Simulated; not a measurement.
# NaAu2: a listed cell, distorted in several ways

Aim: see how energy, forces, stress and gap of NaAu2 answer to further strains and shifts, distortions that keep the symmetry. Nothing is relaxed unless a step says so.

Computed with an electronic-structure code (DFT PBE, scalar-relativistic, plane waves, PAW, unless a step's input says otherwise).

1 further run of the same task is left out (set aside as unsound or not needed).

## (1) The structure to begin with

The structure is cubic, space group Fd-3m (No. 227). Conventional cell: a = 7.790 Å, b = 7.790 Å, c = 7.790 Å, α = 90.00°, β = 90.00°, γ = 90.00°. Around Na (site symmetry -43m) lie 12 Au at 3.23 Å and 4 Na at 3.37 Å. Au (site symmetry -3m) has 6 Au at 2.75 Å as nearest neighbours.

Structure file:

```xyz
6
Lattice="0.0000 3.8950 3.8950 3.8950 0.0000 3.8950 3.8950 3.8950 0.0000" Properties=species:S:1:pos:R:3 pbc="T T T"
Na    3.8950    3.8950    3.8950
Na    5.8425    5.8425    5.8425
Au    0.9738    0.9738    0.9738
Au    0.9738    2.9213    2.9213
Au    2.9213    2.9213    0.9738
Au    2.9213    0.9738    2.9213
```

The structure comes from the Crystallography Open Database.

## (2) A change within the space group

Against the listed cell: strain xx, yy, zz, yz, xz, xy = +0.6, +0.6, +0.6, +0.0, +0.0, +0.0 %.

Contents of input.yaml:

```yaml
crystal:
  lattice:
    - [0.0, 3.91724045, 3.91724045]
    - [3.91724045, 0.0, 3.91724045]
    - [3.91724045, 3.91724045, 0.0]
  atoms:
    - { symbol: Na, position: [0.5, 0.5, 0.5] }
    - { symbol: Na, position: [0.75, 0.75, 0.75] }
    - { symbol: Au, position: [0.125, 0.125, 0.125] }
    - { symbol: Au, position: [0.625, 0.125, 0.125] }
    - { symbol: Au, position: [0.125, 0.125, 0.625] }
    - { symbol: Au, position: [0.125, 0.625, 0.125] }
basis:
  ecutwfc: 420
kpoints:
  mp_grid: { grid: [8, 8, 8] }
hamiltonian:
  xc: pbe
scf:
  occupations: { method: gaussian, width: 0.1 }
output:
  forces: true
  stress: true
  eigenvalues: true
```

## (3) A distortion of lower symmetry

Contents of input.yaml:

```yaml
crystal:
  lattice:
    - [0.0211109, 3.90329635, 3.55274635]
    - [3.90329635, 0.0211109, 3.55274635]
    - [4.18498275, 4.18498275, -0.2605755]
  atoms:
    - { symbol: Na, position: [0.4951975319, 0.4951975319, 0.4995920277] }
    - { symbol: Na, position: [0.7502840175, 0.7502840175, 0.7456534393] }
    - { symbol: Au, position: [0.1249436261, 0.1249436261, 0.1269305714] }
    - { symbol: Au, position: [0.6210449583, 0.1302744235, 0.1264566316] }
    - { symbol: Au, position: [0.1282554427, 0.1282554427, 0.6249106984] }
    - { symbol: Au, position: [0.1302744235, 0.6210449583, 0.1264566316] }
basis:
  ecutwfc: 420
kpoints:
  mp_grid: { grid: [8, 8, 6] }
hamiltonian:
  xc: pbe
scf:
  occupations: { method: gaussian, width: 0.1 }
output:
  forces: true
  stress: true
  eigenvalues: true
```

## (4) A change within a subgroup

Contents of input.yaml:

```yaml
crystal:
  lattice:
    - [-0.1988008, 4.1150675, 3.79174355]
    - [4.1150675, -0.1988008, 3.79174355]
    - [3.8464683, 3.8464683, 0.0697984]
  atoms:
    - { symbol: Na, position: [0.4800088875, 0.522611194, 0.519707231] }
    - { symbol: Na, position: [0.727388806, 0.7699911125, 0.730292769] }
    - { symbol: Au, position: [0.1113058279, 0.1386941721, 0.125] }
    - { symbol: Au, position: [0.6285192872, 0.085013175, 0.1467036647] }
    - { symbol: Au, position: [0.1377903664, 0.1122096336, 0.625] }
    - { symbol: Au, position: [0.164986825, 0.6214807128, 0.1032963353] }
basis:
  ecutwfc: 420
kpoints:
  mp_grid: { grid: [8, 8, 8] }
hamiltonian:
  xc: pbe
scf:
  occupations: { method: gaussian, width: 0.1 }
output:
  forces: true
  stress: true
  eigenvalues: true
  populations: true
```

## (5) A distortion that keeps the symmetry

Contents of input.yaml:

```yaml
crystal:
  lattice:
    - [0.0, 3.77818895, 3.77818895]
    - [3.77818895, 0.0, 3.77818895]
    - [3.77818895, 3.77818895, 0.0]
  atoms:
    - { symbol: Na, position: [0.5, 0.5, 0.5] }
    - { symbol: Na, position: [0.75, 0.75, 0.75] }
    - { symbol: Au, position: [0.125, 0.125, 0.125] }
    - { symbol: Au, position: [0.625, 0.125, 0.125] }
    - { symbol: Au, position: [0.125, 0.125, 0.625] }
    - { symbol: Au, position: [0.125, 0.625, 0.125] }
basis:
  ecutwfc: 420
kpoints:
  mp_grid: { grid: [8, 8, 8] }
hamiltonian:
  xc: pbe
scf:
  occupations: { method: gaussian, width: 0.1 }
output:
  forces: true
  stress: true
  eigenvalues: true
```

## (6) A change within the space group

Changes to input.yaml since step 5:

```diff
@@ -2,5 +2,5 @@
   lattice:
-    - [0.0, 3.77818895, 3.77818895]
-    - [3.77818895, 0.0, 3.77818895]
-    - [3.77818895, 3.77818895, 0.0]
+    - [0.0, 3.97348425, 3.97348425]
+    - [3.97348425, 0.0, 3.97348425]
+    - [3.97348425, 3.97348425, 0.0]
   atoms:
```

## (7) A change within the space group

Changes to input.yaml since step 6:

```diff
@@ -2,5 +2,5 @@
   lattice:
-    - [0.0, 3.97348425, 3.97348425]
-    - [3.97348425, 0.0, 3.97348425]
-    - [3.97348425, 3.97348425, 0.0]
+    - [0.0, 3.86068505, 3.86068505]
+    - [3.86068505, 0.0, 3.86068505]
+    - [3.86068505, 3.86068505, 0.0]
   atoms:
```

Q: Predict the outcome of this session. Wanted: for each run, case; energy; pressure; largest force.

The runs gave:

| step | case | energy (meV/atom) | pressure (GPa) | largest force (eV/Å) | gap on the mesh (eV) |
| --- | --- | --- | --- | --- | --- |
| 2 | a change within the space group | +0.0 | 3.3 | 0.00 | 0.00 |
| 3 | a distortion of lower symmetry | +64.7* | 5.6 | 0.60 | 0.00 |
| 4 | a change within a subgroup | +60.0 | 2.0 | 0.77 | 0.00 |
| 5 | a distortion that keeps the symmetry | +116.8 | 16.3 | 0.00 | 0.00 |
| 6 | a change within the space group | -8.1 | -0.2 | 0.00 | 0.00 |
| 7 | a change within the space group | +28.8 | 7.7 | 0.00 | 0.00 |

Energies are counted from step 2, with the smearing taken to zero; a star marks another k mesh, which can shift energies by itself, so starred rows don't rank against the others. A gap of 0.00 means none on the mesh at this level.

**Reading.** Among the distorted cells of the listed formula and level the largest force, 0.77 eV/Å, comes in step 4, shared by 2 atoms. The pressure is 16.3 GPa in the smallest cell and -0.2 GPa in the largest; between them shape and moved atoms count too. The distorted cells of the listed formula and level show no gap on the mesh. The runs treat Au without spin-orbit coupling.

Timing: 6 timed runs behind this (PBE single point; inputs of 6 atoms) took 6.5 to 82 s of wall time each (median 7.5 s), on one thread (processor not recorded). The program was a development build.
